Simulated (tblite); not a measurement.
# C4H3Al (SMILES C#CC#[C][AlH2]) at GFN2-xTB

We compute a structure relaxation of C4H3Al. The job is set up through a Python script.

Program for the calculation: tblite 0.8.0.

15 further runs of the same task are left out: 15 set aside as unsound or not needed.

### 1 The molecule

C4H3Al: 8 atoms, total charge 0, spin state singlet. SMILES: `C#CC#[C][AlH2]`. Geometry: a GFN2-xTB relaxation, a rough one for these elements and not checked as a minimum. The run starts from this shape.

Bond lengths: C1–C2 1.206 Å, C2–C3 1.357 Å, C3–C4 1.226 Å, C4–Al5 1.937 Å, C1–H6 1.049 Å, Al5–H7 1.550 Å, Al5–H8 1.550 Å. Angles: C1–C2–C3 179.8°, C2–C3–C4 179.7°, C3–C4–Al5 179.2°, C2–C1–H6 179.6°, C4–Al5–H7 122.4°, C4–Al5–H8 122.3°, H7–Al5–H8 115.3°.

### 2 A structure relaxation at GFN2-xTB

Input file input.xyz:

```xyz
8
start geometry
C     -2.616210     1.103230     1.407210
C     -1.616670     0.690280     0.872510
C     -0.493380     0.221570     0.271730
C      0.518700    -0.201620    -0.276520
Al     2.110660    -0.893990    -1.135450
H     -3.485620     1.466610     1.867290
H      2.468260    -0.569180    -2.608020
H      3.114270    -1.816900    -0.398760
```

Input file calc.py:

```python
import json
import numpy as np
from tblite.interface import Calculator
from tblite.interface import symbols_to_numbers
from scipy.optimize import minimize

symbols = list(map(str, np.loadtxt("input.xyz", skiprows=2, usecols=0, dtype=str, ndmin=1)))
numbers = np.array(symbols_to_numbers(symbols))
positions = np.loadtxt("input.xyz", skiprows=2, usecols=(1, 2, 3), ndmin=2) / 0.5291772

calculator = Calculator("GFN2-xTB", numbers, positions, charge=0, uhf=0)
calculator.set("verbosity", 0)
calculator.set("accuracy", 0.01)
last, frames, energies, grads = [None], [], [], []

def fun(x):
    calculator.update(x.reshape(-1, 3))
    last[0] = calculator.singlepoint(last[0])
    return float(last[0].get('energy')), last[0].get('gradient').ravel()

def show(x):
    e, g = fun(x)
    frames.append(x.reshape(-1, 3).tolist())
    energies.append(e)
    grads.append(g.reshape(-1, 3).tolist())
    print(f"{len(energies) - 1:4d} {e:16.9f} {np.abs(g).max():12.3e} {np.linalg.norm(g):12.3e}")

print("step      energy/Eh       max grad     grad norm")
show(positions.ravel())
opt = minimize(fun, positions.ravel(), jac=True, method="BFGS", callback=show, options={"gtol": 3e-05, "maxiter": 500})
print("converged:", opt.success, "-", opt.message)
fun(opt.x)
wfn = last[0]
final = opt.x.reshape(-1, 3)
print("final geometry (angstrom)")
for s, p in zip(symbols, final * 0.529177210903):
    print(f"{s:<2} {p[0]:12.6f} {p[1]:12.6f} {p[2]:12.6f}")
print(f"total energy: {wfn.get('energy') * 2625.4996:.8f} kJ/mol")
eps = np.atleast_2d(wfn.get("orbital-energies")) * 27.211386
occ = np.atleast_2d(wfn.get("orbital-occupations"))
filled = occ.sum(axis=0) if eps.shape[0] == 1 else occ[0]
homo = np.nonzero(filled > 0.5)[0].max()
print("  MO   occupation   energy/eV")
for i in range(max(0, homo - 4), min(eps.shape[1], homo + 5)):
    print(f"{i + 1:4d} {filled[i]:10.4f} {eps[0, i]:12.4f}")
mu = wfn.get("dipole") * 2.541746
print(f"dipole: {np.linalg.norm(mu):.4f} D, components " + " ".join(f"{c:.4f}" for c in mu))
q = wfn.get("charges")
print("Charges:", " ".join(f"{s}{i + 1}={c:+.4f}" for i, (s, c) in enumerate(zip(symbols, q))))
out = {k: np.asarray(wfn.get(k)).tolist() for k in ("energy", "gradient", "charges", "dipole", "orbital-energies", "orbital-occupations")}
out.update(symbols=symbols, positions=(positions * 0.529177210903).tolist(), final=final.tolist(), frames=frames, step_energies=energies, grads=grads, success=bool(opt.success))
json.dump(out, open("results.json", "w"))
```

Run with:

```console
$ python calc.py
```

The program printed:

```text
step      energy/Eh       max grad     grad norm
   0    -11.017250796    2.868e-04    6.034e-04
   1    -11.017250883    4.299e-04    7.707e-04
   2    -11.017251037    2.695e-04    5.054e-04
   3    -11.017251296    1.442e-04    2.846e-04
   4    -11.017251650    2.577e-04    4.738e-04
   5    -11.017251848    2.800e-04    5.596e-04
   6    -11.017252012    2.219e-04    4.180e-04
   7    -11.017252130    1.017e-04    1.968e-04
   8    -11.017252195    1.354e-04    2.132e-04
   9    -11.017252255    1.287e-04    2.591e-04
  10    -11.017252352    1.269e-04    2.792e-04
  11    -11.017252489    1.396e-04    2.511e-04
  12    -11.017252577    9.498e-05    1.857e-04
  13    -11.017252629    6.314e-05    1.491e-04
  14    -11.017252664    7.056e-05    1.566e-04
  15    -11.017252720    7.985e-05    1.958e-04
  16    -11.017252811    1.251e-04    2.488e-04
  17    -11.017252949    1.514e-04    2.846e-04
  18    -11.017253091    1.183e-04    2.522e-04
  19    -11.017253170    6.391e-05    1.812e-04
  20    -11.017253220    6.188e-05    1.424e-04
  21    -11.017253254    5.989e-05    1.406e-04
  22    -11.017253292    7.602e-05    1.473e-04
  23    -11.017253334    6.603e-05    1.605e-04
  24    -11.017253389    1.101e-04    1.913e-04
  25    -11.017253472    1.375e-04    2.374e-04
  26    -11.017253588    1.243e-04    2.599e-04
  27    -11.017253695    9.179e-05    2.066e-04
  28    -11.017253751    4.727e-05    1.300e-04
  29    -11.017253776    4.196e-05    1.145e-04
  30    -11.017253802    5.496e-05    1.371e-04
  31    -11.017253846    8.350e-05    1.770e-04
  32    -11.017253917    1.233e-04    2.150e-04
  33    -11.017254017    1.529e-04    2.280e-04
  34    -11.017254090    1.326e-04    1.901e-04
  35    -11.017254146    7.493e-05    1.503e-04
  36    -11.017254185    6.679e-05    1.451e-04
  37    -11.017254224    5.326e-05    1.484e-04
  38    -11.017254263    7.377e-05    1.371e-04
  39    -11.017254293    6.717e-05    1.085e-04
  40    -11.017254311    3.550e-05    7.610e-05
  41    -11.017254319    2.130e-05    4.737e-05
converged: True - Optimization terminated successfully.
final geometry (angstrom)
C     -2.614989     1.108911     1.405884
C     -1.619844     0.687162     0.870161
C     -0.499941     0.212381     0.267804
C      0.511921    -0.216753    -0.276310
Al     2.110831    -0.895160    -1.134720
H     -3.480157     1.475531     1.871598
H      2.470112    -0.561004    -2.604842
H      3.122077    -1.811069    -0.399586
total energy: -28925.79680636 kJ/mol
  MO   occupation   energy/eV
   7     2.0000     -12.7197
   8     2.0000     -11.4334
   9     2.0000     -11.2526
  10     2.0000     -11.0206
  11     2.0000     -11.0009
  12     0.0000      -6.9824
  13     0.0000      -6.9175
  14     0.0000      -5.9347
  15     0.0000      -5.3738
dipole: 1.4936 D, components -1.2327 0.5231 0.6616
Charges: C1=-0.0793 C2=+0.0087 C3=+0.0299 C4=-0.1341 Al5=+0.3765 H6=+0.0827 H7=-0.1422 H8=-0.1423
```

Run time: 1.9 s. Hardware: 1 thread of Intel Xeon at 2.50GHz (Skylake/Cascade Lake), shared host.

Step by step:

| step | energy from the first frame kept (eV) | largest force (eV/Å) |
| --- | --- | --- |
| 0 | 0.0000 | 0.0206 |
| 2 | 0.0000 | 0.0183 |
| 4 | 0.0000 | 0.0155 |
| 6 | 0.0000 | 0.0119 |
| 8 | 0.0000 | 0.0074 |
| 10 | 0.0000 | 0.0068 |
| 12 | 0.0000 | 0.0058 |
| 14 | -0.0001 | 0.0040 |
| 16 | -0.0001 | 0.0086 |
| 18 | -0.0001 | 0.0079 |
| 20 | -0.0001 | 0.0042 |
| 22 | -0.0001 | 0.0045 |
| 24 | -0.0001 | 0.0070 |
| 26 | -0.0001 | 0.0091 |
| 28 | -0.0001 | 0.0033 |
| 30 | -0.0001 | 0.0037 |
| 32 | -0.0001 | 0.0069 |
| 34 | -0.0001 | 0.0073 |
| 36 | -0.0001 | 0.0042 |
| 38 | -0.0001 | 0.0049 |
| 40 | -0.0001 | 0.0026 |
| 41 | -0.0001 | 0.0016 |

After the run. Bond lengths: C1–C2 1.206 Å, C2–C3 1.357 Å, C3–C4 1.226 Å, C4–Al5 1.937 Å, C1–H6 1.049 Å, Al5–H7 1.550 Å, Al5–H8 1.550 Å. Angles: C1–C2–C3 180.0°, C2–C3–C4 180.0°, C3–C4–Al5 180.0°, C2–C1–H6 180.0°, C4–Al5–H7 122.4°, C4–Al5–H8 122.4°, H7–Al5–H8 115.2°.

### 3 What came out

At GFN2-xTB:

```
               quantity         value
total energy at the end  -11.01725 Eh
          dipole moment        1.49 D
            HOMO energy     -11.00 eV
            LUMO energy      -6.98 eV
          HOMO–LUMO gap       4.02 eV
```

**Reading.** At the final geometry: Bond lengths: C1–C2 1.206 Å, C2–C3 1.357 Å, C3–C4 1.226 Å, C4–Al5 1.937 Å, C1–H6 1.049 Å, Al5–H7 1.550 Å, Al5–H8 1.550 Å. Angles: C1–C2–C3 180.0°, C2–C3–C4 180.0°, C3–C4–Al5 180.0°, C2–C1–H6 180.0°, C4–Al5–H7 122.4°, C4–Al5–H8 122.4°, H7–Al5–H8 115.2°. The optimisation took 41 steps and changed the energy by -0.000 eV. Mulliken charges run from -0.14 on H8 to +0.38 on Al5.
